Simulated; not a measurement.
# IrRh3: from a guess to a relaxed structure

The task: take a trial cell of IrRh3 to zero force and stress.

Program: an electronic-structure code. Level of theory: DFT PBE, scalar-relativistic, plane waves, PAW. These are calculated values, not measurements.

## 1. The starting structure

Symmetry: P4/mmm, No. 123, tetragonal system. Conventional cell: a = 2.688 Å, b = 2.688 Å, c = 7.602 Å, α = 90.00°, β = 90.00°, γ = 90.00°. Ir (site symmetry 4/mmm) has 4 Ir at 2.69 Å and 8 Rh at 2.69 Å as nearest neighbours. Rh (site symmetry 4mm) is surrounded by 8 Rh at 2.69 Å and 4 Ir at 2.69 Å. Around Rh (site symmetry 4/mmm) lie 12 Rh at 2.69 Å.

Coordinates:

```xyz
4
Lattice="2.6876 0.0000 0.0000 0.0000 2.6876 0.0000 0.0000 0.0000 7.6017" Properties=species:S:1:pos:R:3 pbc="T T T"
Ir    0.0000    0.0000    0.0000
Rh    1.3438    1.3438    1.9004
Rh    0.0000    0.0000    3.8008
Rh    1.3438    1.3438    5.7012
```

The start is an ordering of an alloy on its end members' structure types: elements ordered on the sites of the Pd type, Rh/Ir on Pd (P4/mmm, No. 123).

## 2. The guess as it stands, on a coarse mesh

Input file input.yaml:

```yaml
crystal:
  lattice:
    - [2.68759042, 0.0, 0.0]
    - [0.0, 2.68759042, 0.0]
    - [0.0, 0.0, 7.60165365]
  atoms:
    - { symbol: Ir, position: [0.0, 0.0, 0.0] }
    - { symbol: Rh, position: [0.5, 0.5, 0.25] }
    - { symbol: Rh, position: [0.0, 0.0, 0.5] }
    - { symbol: Rh, position: [0.5, 0.5, 0.75] }
basis:
  ecutwfc: 420
kpoints:
  mp_grid: { grid: [6, 6, 2] }
hamiltonian:
  xc: pbe
scf:
  occupations: { method: gaussian, width: 0.1 }
  lower_state_search: "off"
output:
  forces: true
  stress: true
  eigenvalues: true
```

Run with:

```console
dft run input.yaml --threads 1 --pin off --max-ram 2560MiB --backend cpu --events-out ev --progress --plain --runs-dir out
```

Output (excerpt; [...] marks lines left out):

```text
[...]
SCF converged after 7 iterations
Free energy (F): -31143.904260 eV
[...]
E sigma→0 (E₀):  -31143.893359 eV
Entropy (-TS):   -0.021802 eV (-5.450 meV/atom)
Fermi energy:    23.437135 eV
[...]
--- Forces (eV/Å), atoms counted from 1 ---
  atom   1  Ir    -0.00000000     0.00000000     0.00000000
  atom   2  Rh     0.00000000     0.00000000    -0.17816971
  atom   3  Rh    -0.00000000     0.00000000     0.00000000
  atom   4  Rh     0.00000000     0.00000000     0.17816971
[...]
--- Stress (GPa, compression-positive) ---
       11.502274       0.000000       0.000000
        0.000000      11.502274       0.000000
        0.000000       0.000000       5.917172
  P = ⅓ Tr σ = 9.6406 GPa (96.406 kbar)
--- Band table (eV; the first three rows and the last of 20) ---
[...]
```

It took 4 s on 1 thread of Intel Xeon at 2.70GHz, shared host; peak memory 0.36 GiB.

The probe gives pressure 9.6 GPa, largest force 0.18 eV/Å, gap on this mesh none (metal). A guess like this is first relaxed loosely on the coarse mesh.

## 3. Coarse relaxation

input.yaml, as its differences from that of step 2:

```diff
@@ -23 +23,6 @@
   eigenvalues: true
+relax:
+  adjacent_minimum: "off"
+  f_tol: 0.04
+  max_steps: 70
+  cell: { stress_tol: 0.4 }
```

Run with:

```console
dft run input.yaml --threads 1 --pin off --max-ram 2560MiB --backend cpu --events-out ev --progress --plain --runs-dir out
```

Output:

```text
Warning: RAYON_NUM_THREADS=1 ignored (pool sized by the plan → 1); use --threads N
Engine: dft, x86_64-unknown-linux-gnu
Pseudopotentials: kind: paw
Pseudopotential: Ir, paw, valence charge 17, recommended cutoff 420 eV (normal), Ir.paw
Pseudopotential: Rh, paw, valence charge 17, recommended cutoff 420 eV (normal), Rh.paw
Functional definition: PBE
  parameter kappa = 0.804
  parameter beta = 0.06672455060314922
  exchange = pbe_x(kappa = kappa, mu = beta*pi^2/3)
  correlation = pbe_c(beta = beta)
Crystal: 4 atoms, lattice volume = 54.908 Å³
Basis set: ecut = 420 eV, 1117 PW (Γ), exchange–correlation on 36×36×108 points (8 copies of the dense FFT grid, shifted against one another)
Bands: 41, of which v1, the nominal top of the filled ones, is band 34 counted from 1 (33 counted from 0)
Symmetry: 16 space group operations
Space group: P4/mmm (ITA 123), of the structure as read, at distance tolerance 3.8e-5 Å
k-points: 20 of 72
Non-local potential: Ir, projectors of the file, l = 0: 3, l = 1: 2, l = 2: 2, l = 3: 1
Non-local potential: Rh, projectors of the file, l = 0: 3, l = 1: 2, l = 2: 2, l = 3: 1
PAW form: soft (Blöchl's): semilocal exchange-correlation on the pseudo side does not see the compensation charge
PAW one-centre angular grid: Ir, 590 points (default); XC on 64 Gauss nodes
PAW one-centre angular grid: Rh, 590 points (default); XC on 64 Gauss nodes
Initial density: superposition of atomic densities (neutral atoms: chi_scale 0, normalization atom), corrected by the library's trained network
Initial wavefunctions: pseudopotential atomic-orbital guess
Functional: x = pbe(κ = 0.804, μ = 0.2195149727645171), c = pbe(β = 0.06672455060314922)
SCF iter   1: F=—  HF=-31143.910415 eV  |F-HF|=—  |Δ(HF+E_count)|=         —  Δρ=1.36e-2  dr2=1.55e-1  ethr=1.77e-3  ⟨swp⟩=5.7  Hψ=2725  notcnv=0  defer=1
preconditioner: auto → Kerker (q_TF=auto, 2.827 Å⁻¹)  [metal: Δε(μ)=0.044 eV  Ē_g=6.802 eV  σ=0.100 eV  W_gap=0.25  n_scr=18 (ndim 8)  ℏωp=30.1 eV  f_vac=0.000  D(μ)=4.16/eV (n_scr^D=56)]
SCF iter   2: F=—  HF=-31143.906729 eV  |F-HF|=—  |Δ(HF+E_count)|=   3.69e-3  Δρ=6.95e-3  dr2=4.56e-2  ethr=2.27e-4  ⟨swp⟩=1.0  Hψ=980  notcnv=0  defer=1
SCF iter   3: F=—  HF=-31143.904560 eV  |F-HF|=—  |Δ(HF+E_count)|=   2.17e-3  Δρ=1.02e-3  dr2=1.78e-3  ethr=6.71e-5  ⟨swp⟩=1.0  Hψ=790  notcnv=0  defer=1
SCF iter   4: F=—  HF=-31143.904445 eV  |F-HF|=—  |Δ(HF+E_count)|=   1.15e-4  Δρ=2.90e-4  dr2=1.23e-4  ethr=2.62e-6  ⟨swp⟩=1.1  Hψ=793  notcnv=0  defer=1
SCF iter   5: F=—  HF=-31143.904442 eV  |F-HF|=—  |Δ(HF+E_count)|=   2.94e-6  Δρ=8.06e-5  dr2=1.22e-5  ethr=1.81e-7  ⟨swp⟩=1.4  Hψ=802  notcnv=0  defer=1
SCF iter   6: F=—  HF=-31143.904260 eV  |F-HF|=—  |Δ(HF+E_count)|=   1.81e-4  Δρ=2.71e-5  dr2=1.55e-7  ethr=1.79e-8  ⟨swp⟩=1.6  Hψ=823  notcnv=0  defer=1
SCF iter   7: F=-31143.904260 eV  HF=-31143.904260 eV  |F-HF|=2.38e-9  |Δ(HF+E_count)|=   3.23e-8  Δρ=7.07e-6  dr2=1.24e-8  ethr=1.47e-10  ⟨swp⟩=7.7  Hψ=3015  notcnv=0
SCF 1 converged in 7 iterations: F = -31143.904260 eV  dr2 = 1.24e-8
relax step   1: F+E_penalty+E_count = -31143.90426018 eV  Δ(F+E_penalty+E_count) = +0.000e0 eV  max|allowed force component| = 1.782e-1 eV/Å  Δτ_max = 0.0000 Å  P = +9.641 GPa  Ω = 54.908 Å³  (7 SCF iters, dr2 threshold 1.00e-7 eV, accepted)
Crystal: 4 atoms, lattice volume = 58.608 Å³
Basis set: ecut = 420 eV, 1173 PW (Γ), exchange–correlation on 36×36×108 points (8 copies of the dense FFT grid, shifted against one another)
Initial density: handed on by an earlier stage of this run
Initial wavefunctions: those handed on with the density
iter 1 solved again at ethr=4.59e-4 eV; its pass at ethr=3.10e-3 eV (dr2=3.12e-1 eV) is discarded
SCF iter   1: F=—  HF=-31143.919614 eV  |F-HF|=—  |Δ(HF+E_count)|=         —  Δρ=1.34e-2  dr2=3.13e-1  ethr=4.59e-4  ⟨swp⟩=1.0  Hψ=3573  notcnv=0
preconditioner: auto → Kerker (q_TF=auto, 2.797 Å⁻¹)  [metal: Δε(μ)=0.033 eV  Ē_g=6.296 eV  σ=0.100 eV  W_gap=0.18  n_scr=18 (ndim 8)  ℏωp=29.1 eV  f_vac=0.000  D(μ)=5.14/eV (n_scr^D=56)]
SCF iter   2: F=—  HF=-31143.909173 eV  |F-HF|=—  |Δ(HF+E_count)|=   1.04e-2  Δρ=6.41e-3  dr2=8.26e-2  ethr=4.59e-4  ⟨swp⟩=1.0  Hψ=820  notcnv=0
SCF iter   3: F=—  HF=-31143.906009 eV  |F-HF|=—  |Δ(HF+E_count)|=   3.16e-3  Δρ=1.07e-3  dr2=2.79e-3  ethr=1.21e-4  ⟨swp⟩=1.0  Hψ=820  notcnv=0
SCF iter   4: F=—  HF=-31143.905907 eV  |F-HF|=—  |Δ(HF+E_count)|=   1.02e-4  Δρ=1.95e-4  dr2=9.47e-5  ethr=4.10e-6  ⟨swp⟩=1.1  Hψ=821  notcnv=0
SCF iter   5: F=—  HF=-31143.905594 eV  |F-HF|=—  |Δ(HF+E_count)|=   3.14e-4  Δρ=6.93e-5  dr2=1.20e-5  ethr=1.39e-7  ⟨swp⟩=1.6  Hψ=970  notcnv=0
SCF iter   6: F=-31143.905593 eV  HF=-31143.905593 eV  |F-HF|=8.30e-8  |Δ(HF+E_count)|=   3.20e-7  Δρ=1.79e-5  dr2=1.72e-7  ethr=5.88e-10  ⟨swp⟩=3.5  Hψ=3173  notcnv=0
SCF 2 converged in 6 iterations: F = -31143.905593 eV  dr2 = 1.72e-7
relax step   2: F+E_penalty+E_count = -31143.90559320 eV  Δ(F+E_penalty+E_count) = -1.333e-3 eV  max|allowed force component| = 1.043e-2 eV/Å  Δτ_max = 0.0172 Å  P = -8.301 GPa  Ω = 58.608 Å³  energy of the carried Pulay correction = -2.516e-3 eV  (6 SCF iters, dr2 threshold 4.00e-7 eV, accepted)
Crystal: 4 atoms, lattice volume = 56.850 Å³
Basis set: ecut = 420 eV, 1141 PW (Γ), exchange–correlation on 36×36×108 points (8 copies of the dense FFT grid, shifted against one another)
iter 1 solved again at ethr=7.25e-5 eV; its pass at ethr=3.10e-3 eV (dr2=4.93e-2 eV) is discarded
SCF iter   1: F=—  HF=-31143.969961 eV  |F-HF|=—  |Δ(HF+E_count)|=         —  Δρ=5.50e-3  dr2=4.85e-2  ethr=7.25e-5  ⟨swp⟩=1.1  Hψ=3692  notcnv=0
preconditioner: auto → Kerker (q_TF=auto, 2.811 Å⁻¹)  [metal: Δε(μ)=0.005 eV  Ē_g=6.527 eV  σ=0.100 eV  W_gap=0.03  n_scr=18 (ndim 8)  ℏωp=29.5 eV  f_vac=0.000  D(μ)=4.53/eV (n_scr^D=56)]
SCF iter   2: F=—  HF=-31143.967916 eV  |F-HF|=—  |Δ(HF+E_count)|=   2.04e-3  Δρ=2.64e-3  dr2=1.28e-2  ethr=7.13e-5  ⟨swp⟩=1.0  Hψ=820  notcnv=0
SCF iter   3: F=—  HF=-31143.967319 eV  |F-HF|=—  |Δ(HF+E_count)|=   5.97e-4  Δρ=4.29e-4  dr2=3.01e-4  ethr=1.88e-5  ⟨swp⟩=1.0  Hψ=820  notcnv=0
SCF iter   4: F=—  HF=-31143.967035 eV  |F-HF|=—  |Δ(HF+E_count)|=   2.84e-4  Δρ=7.73e-5  dr2=1.75e-5  ethr=4.43e-7  ⟨swp⟩=1.1  Hψ=825  notcnv=0
SCF iter   5: F=—  HF=-31143.967035 eV  |F-HF|=—  |Δ(HF+E_count)|=   4.85e-7  Δρ=2.39e-5  dr2=1.04e-6  ethr=2.58e-8  ⟨swp⟩=1.3  Hψ=826  notcnv=0
SCF iter   6: F=-31143.967035 eV  HF=-31143.967035 eV  |F-HF|=7.06e-9  |Δ(HF+E_count)|=   2.85e-8  Δρ=5.17e-6  dr2=1.71e-8  ethr=5.88e-10  ⟨swp⟩=4.8  Hψ=2642  notcnv=0
SCF 3 converged in 6 iterations: F = -31143.967035 eV  dr2 = 1.71e-8
relax step   3: F+E_penalty+E_count = -31143.96703481 eV  Δ(F+E_penalty+E_count) = -6.144e-2 eV  max|allowed force component| = 4.599e-3 eV/Å  Δτ_max = 0.0042 Å  P = -0.664 GPa  Ω = 56.850 Å³  energy of the carried Pulay correction = -1.341e-3 eV  (6 SCF iters, dr2 threshold 4.00e-7 eV, accepted)
Crystal: 4 atoms, lattice volume = 56.703 Å³
iter 1 solved again at ethr=5.06e-7 eV; its pass at ethr=3.10e-3 eV (dr2=3.44e-4 eV) is discarded
SCF iter   1: F=—  HF=-31143.967866 eV  |F-HF|=—  |Δ(HF+E_count)|=         —  Δρ=4.68e-4  dr2=3.27e-4  ethr=5.06e-7  ⟨swp⟩=2.5  Hψ=3366  notcnv=0
preconditioner: auto → Kerker (q_TF=auto, 2.812 Å⁻¹)  [metal: Δε(μ)=0.009 eV  Ē_g=6.557 eV  σ=0.100 eV  W_gap=0.05  n_scr=18 (ndim 8)  ℏωp=29.6 eV  f_vac=0.000  D(μ)=4.60/eV (n_scr^D=56)]
SCF iter   2: F=—  HF=-31143.967594 eV  |F-HF|=—  |Δ(HF+E_count)|=   2.72e-4  Δρ=2.18e-4  dr2=8.10e-5  ethr=4.80e-7  ⟨swp⟩=1.0  Hψ=820  notcnv=0
SCF iter   3: F=—  HF=-31143.967591 eV  |F-HF|=—  |Δ(HF+E_count)|=   3.48e-6  Δρ=4.20e-5  dr2=3.20e-6  ethr=1.19e-7  ⟨swp⟩=1.0  Hψ=820  notcnv=0
iter 4 did not close the SCF: its close was put off for the readings that it lacked (scf_convergence_deferred on its scf_iter line)
SCF iter   4: F=-31143.967591 eV  HF=-31143.967591 eV  |F-HF|=7.43e-8  |Δ(HF+E_count)|=   1.98e-7  Δρ=1.02e-5  dr2=9.93e-8  ethr=4.71e-9  ⟨swp⟩=1.0  Hψ=820  notcnv=0
iter 5 did not close the SCF: its close was put off for the readings that it lacked (scf_convergence_deferred on its scf_iter line)
SCF iter   5: F=-31143.967591 eV  HF=-31143.967591 eV  |F-HF|=2.25e-8  |Δ(HF+E_count)|=   1.18e-8  Δρ=3.62e-6  dr2=2.47e-8  ethr=1.46e-10  ⟨swp⟩=2.1  Hψ=1104  notcnv=0
SCF iter   6: F=-31143.967591 eV  HF=-31143.967591 eV  |F-HF|=1.07e-9  |Δ(HF+E_count)|=   1.64e-9  Δρ=9.46e-7  dr2=1.35e-9  ethr=3.64e-11  ⟨swp⟩=1.9  Hψ=2216  notcnv=0
SCF 4 converged in 6 iterations: F = -31143.967591 eV  dr2 = 1.35e-9
relax step   4: F+E_penalty+E_count = -31143.96759065 eV  Δ(F+E_penalty+E_count) = -5.558e-4 eV  max|allowed force component| = 4.268e-3 eV/Å  Δτ_max = 0.0001 Å  P = +0.048 GPa  Ω = 56.703 Å³  energy of the carried Pulay correction = -1.241e-3 eV  (6 SCF iters, dr2 threshold 4.00e-7 eV, accepted)
Basis set: ecut = 420 eV, 1141 PW (Γ), exchange–correlation on 40×40×108 points (8 copies of the dense FFT grid, shifted against one another)
Initial wavefunctions: pseudopotential atomic-orbital guess (no wavefunctions were taken with the density)
iter 1 solved again at ethr=4.91e-8 eV; its pass at ethr=3.10e-3 eV (dr2=3.34e-5 eV) is discarded
SCF iter   1: F=—  HF=-31143.968493 eV  |F-HF|=—  |Δ(HF+E_count)|=         —  Δρ=4.92e-4  dr2=3.55e-6  ethr=4.91e-8  ⟨swp⟩=3.0  Hψ=4756  notcnv=0
preconditioner: auto → Kerker (q_TF=auto, 2.812 Å⁻¹)  [metal: Δε(μ)=0.011 eV  Ē_g=6.557 eV  σ=0.100 eV  W_gap=0.06  n_scr=18 (ndim 8)  ℏωp=29.6 eV  f_vac=0.000  D(μ)=4.60/eV (n_scr^D=56)]
SCF iter   2: F=—  HF=-31143.968698 eV  |F-HF|=—  |Δ(HF+E_count)|=   2.05e-4  Δρ=2.50e-4  dr2=9.00e-7  ethr=5.22e-9  ⟨swp⟩=1.0  Hψ=820  notcnv=0
iter 3 did not close the SCF: its close was put off for the readings that it lacked (scf_convergence_deferred on its scf_iter line)
SCF iter   3: F=-31143.968767 eV  HF=-31143.968767 eV  |F-HF|=1.50e-8  |Δ(HF+E_count)|=   6.87e-5  Δρ=4.60e-6  dr2=1.56e-9  ethr=1.32e-9  ⟨swp⟩=2.0  Hψ=1491  notcnv=0
iter 4 did not close the SCF: its close was put off for the readings that it lacked (scf_convergence_deferred on its scf_iter line)
SCF iter   4: F=-31143.968767 eV  HF=-31143.968767 eV  |F-HF|=3.27e-11  |Δ(HF+E_count)|=   1.52e-8  Δρ=6.80e-7  dr2=1.04e-10  ethr=2.30e-12  ⟨swp⟩=2.2  Hψ=1276  notcnv=0
iter 5 did not close the SCF: its close was put off for the readings that it lacked (scf_convergence_deferred on its scf_iter line)
SCF iter   5: F=-31143.968767 eV  HF=-31143.968767 eV  |F-HF|=7.28e-12  |Δ(HF+E_count)|=  5.09e-11  Δρ=1.50e-7  dr2=1.19e-11  ethr=1.00e-12  ⟨swp⟩=1.0  Hψ=820  notcnv=0
iter 6 did not close the SCF: its close was put off for the readings that it lacked (scf_convergence_deferred on its scf_iter line)
SCF iter   6: F=-31143.968767 eV  HF=-31143.968767 eV  |F-HF|=3.64e-12  |Δ(HF+E_count)|=  1.09e-11  Δρ=3.75e-8  dr2=9.32e-13  ethr=1.00e-12  ⟨swp⟩=1.0  Hψ=820  notcnv=0
SCF iter   7: F=-31143.968767 eV  HF=-31143.968767 eV  |F-HF|=0.00e0  |Δ(HF+E_count)|=  3.64e-12  Δρ=1.07e-8  dr2=6.83e-14  ethr=1.00e-12  ⟨swp⟩=1.1  Hψ=1741  notcnv=0
SCF 5 converged in 7 iterations: F = -31143.968767 eV  dr2 = 6.83e-14
relax step   5: F+E_penalty+E_count = -31143.96876671 eV  Δ(F+E_penalty+E_count) = -1.176e-3 eV  max|allowed force component| = 4.321e-3 eV/Å  Δτ_max = 0.0000 Å  P = +0.034 GPa  Ω = 56.703 Å³  stress off target by 6.53e-2 GPa  SCF on the basis re-selected at this cell (its energy is not comparable with the rows above)  (7 SCF iters)
basis re-selected at this cell: Δ(F+E_penalty+E_count) = -1.176e-3 eV, ΔP = -0.014 GPa vs the last step (what re-selecting the basis moved, of the pressure what is left beyond the Pulay correction that the steps carried, after the strain that the cell walked since its last selection, with what the two solves' SCF thresholds leave and, on support functions, any second-order correction that the steps lacked; it is no measure of the basis error at this ecutwfc). The dense FFT grid was sized anew with the basis: this SCF ran on 20×20×54 points, the steps before it on 18×18×54, so part of this shift can come from that change (see relax.cell in the input reference). This SCF's stress stands 6.53e-2 GPa from its target on what of the cell is left free (relax.cell.stress_tol is 4.00e-1 GPa) and its largest allowed force component is 4.32e-3 eV/Å (relax.f_tol is 4.00e-2 eV/Å): within both
SCF converged after 7 iterations
Free energy (F): -31143.968767 eV
Harris-Foulkes:  -31143.968767 eV  (|F-HF|=0.00e0)
Internal energy: -31143.945745 eV  (E = F + TS)
E sigma→0 (E₀):  -31143.957256 eV
Entropy (-TS):   -0.023022 eV (-5.756 meV/atom)
Fermi energy:    22.488930 eV
--- Per-component energies (eV) ---
  E_band       = -377.218696
  E_kinetic    = 2340.585661
  E_local      = -5869.040541  (includes V_loc(G=0)·N_el)
  E_nonlocal   = 1136.376818
  E_hartree    = 2097.357546
  E_xc         = -933.057541
  E_vxc        = -1134.992806  (∫ρ·V_xc dr)
  E_paw        = -19983.925778  (= ΣΔE_a)
  E_vpaw       = -1044.865562  (= ΣTr[D̂ρ^β])
  E_aug_tail   = 0.002645  (compensation charges beyond the density's cutoff)
  E_ewald      = -9932.244554
  E_smearing   = -0.023022  (= −TS)
  E_closure    = -0.000000  (closes the sum)
  Σ components = -31143.968767   (vs F -31143.968767, Δ=0.00e0)
--- Forces (eV/Å), atoms counted from 1 ---
  atom   1  Ir     0.00000000    -0.00000000     0.00000000
  atom   2  Rh     0.00000000     0.00000000    -0.00432073
  atom   3  Rh    -0.00000000     0.00000000     0.00000000
  atom   4  Rh     0.00000000     0.00000000     0.00432073
  max |Σ_I F_I| component: 8.67e-19 eV/Å
--- Stress (GPa, compression-positive) ---
        0.065341      -0.000000       0.000000
       -0.000000       0.065341      -0.000000
        0.000000      -0.000000      -0.027344
  P = ⅓ Tr σ = 0.0344 GPa (0.344 kbar)
--- Band table (eV; the first three rows and the last of 20) ---
  k-point 0: bands = ["-70.0200", "-56.3060", "-56.2982", "-56.0310", "-26.9343", "-26.6891", "-26.6891", "-24.3253", "-24.2331", "-24.0088", "-24.0088", "-23.9868", "-23.9868", "-23.8355", "-23.7041", "-23.7041", "13.5857", "15.8430", "16.3296", "16.7161", "16.9048", "17.8434", "17.9870", "19.3340", "19.3340", "19.6052", "20.5245", "20.5577", "20.9183", "20.9183", "21.1421", "21.1421", "21.4630", "21.6591", "22.0986", "22.4383", "23.2339", "23.6493", "23.6493", "25.6348", "34.5028"]
  k-point 1: bands = ["-70.0200", "-56.3061", "-56.2981", "-56.0310", "-26.9342", "-26.6891", "-26.6891", "-24.3481", "-24.2029", "-24.0129", "-24.0129", "-23.9823", "-23.9823", "-23.8428", "-23.7044", "-23.7044", "13.8604", "15.5308", "16.2405", "16.4451", "16.8794", "17.2225", "18.9093", "19.1787", "19.6373", "19.6373", "19.9330", "19.9330", "21.0916", "21.1101", "21.6496", "21.7102", "22.5561", "22.5561", "22.7963", "22.8411", "22.8411", "23.0304", "23.0770", "23.0846", "36.5452"]
  k-point 2: bands = ["-70.0149", "-56.2963", "-56.2904", "-56.0252", "-26.9234", "-26.7923", "-26.6799", "-24.3098", "-24.2421", "-24.0834", "-24.0813", "-23.9966", "-23.9795", "-23.8263", "-23.7767", "-23.7033", "14.2924", "16.2783", "16.8755", "17.0456", "17.0862", "18.3092", "18.4318", "19.0250", "19.5861", "19.6088", "19.6777", "19.9076", "20.3741", "20.4785", "21.1662", "21.5575", "21.7130", "22.2370", "22.4277", "22.4565", "22.5743", "22.7760", "23.3670", "28.4045", "32.2425"]
  k-point 19: bands = ["-69.9796", "-56.2365", "-56.2365", "-55.9773", "-27.0435", "-27.0435", "-26.8367", "-24.3408", "-24.3408", "-24.2738", "-24.2738", "-24.1610", "-24.1599", "-23.9700", "-23.9700", "-23.8970", "16.0451", "16.5492", "16.7217", "16.7217", "16.9244", "17.1319", "17.3487", "17.3487", "21.0354", "21.0354", "21.2531", "21.2531", "22.1869", "22.2933", "22.3600", "22.6210", "23.3133", "23.3139", "23.5627", "24.2568", "27.9328", "27.9328", "28.7040", "28.7040", "31.7446"]
--- Relaxed structure (4 steps of the walk, 4 accepted, 1 SCFs on fresh bases) ---
  F+E_penalty+E_count = -31143.96876671 eV   max|allowed force component| = 4.321e-3 eV/Å   (the final SCF, on the basis selected at the relaxed cell)
  cell:  # Å, volume = 56.7027 Å³
    - [2.730615513423855, 5.1068929628109975e-34, 0.0]
    - [5.1068929628109975e-34, 2.730615513423855, 0.0]
    - [0.0, 0.0, 7.604715174284343]
  atoms:
    - { symbol: Ir, position: [-1.147681266313519e-35, -7.256109835419694e-36, 0.0] }
    - { symbol: Rh, position: [0.49999999999999994, 0.49999999999999994, 0.24830797700571025] }
    - { symbol: Rh, position: [-3.834934963047612e-35, 5.060469607944899e-36, 0.5000000000000001] }
    - { symbol: Rh, position: [0.49999999999999994, 0.49999999999999994, 0.7516920229942898] }
```

Run time: 21 s. Hardware: 1 thread of Intel Xeon at 2.70GHz, shared host; peak memory 0.38 GiB.

Step by step:

```
step  E - E(step 1) (eV/cell)  largest force component (eV/Å)  pressure (GPa)  volume (Å³)
   1                   0.0000                          0.1782            9.64        54.91
   2                  -0.0013                          0.0104           -8.30        58.61
   3                  -0.0628                          0.0046           -0.66        56.85
   4                  -0.0633                          0.0043            0.05        56.70
   5                  -0.0645                          0.0043            0.03        56.70
```

Step 1 is the start. Step 5 repeats the geometry before it on a plane-wave basis chosen anew for that cell, so its energy need not be comparable with the rows above.

|  | before | after | change |
| --- | --- | --- | --- |
| a (Å) | 2.688 | 2.731 | +1.6 % |
| b (Å) | 2.688 | 2.731 | +1.6 % |
| c (Å) | 7.602 | 7.605 | 0.0 % |
| volume (Å³/atom) | 13.73 | 14.18 | +3.3 % |
| shortest distance (Å) | 2.688 | 2.701 | +0.5 % |
| space group (0.01 Å) | P4/mmm | P4/mmm | same |

The run keeps the 16 symmetry operations of the start, so it could not have lowered the symmetry.

(Part 1 of 2 ends here.)
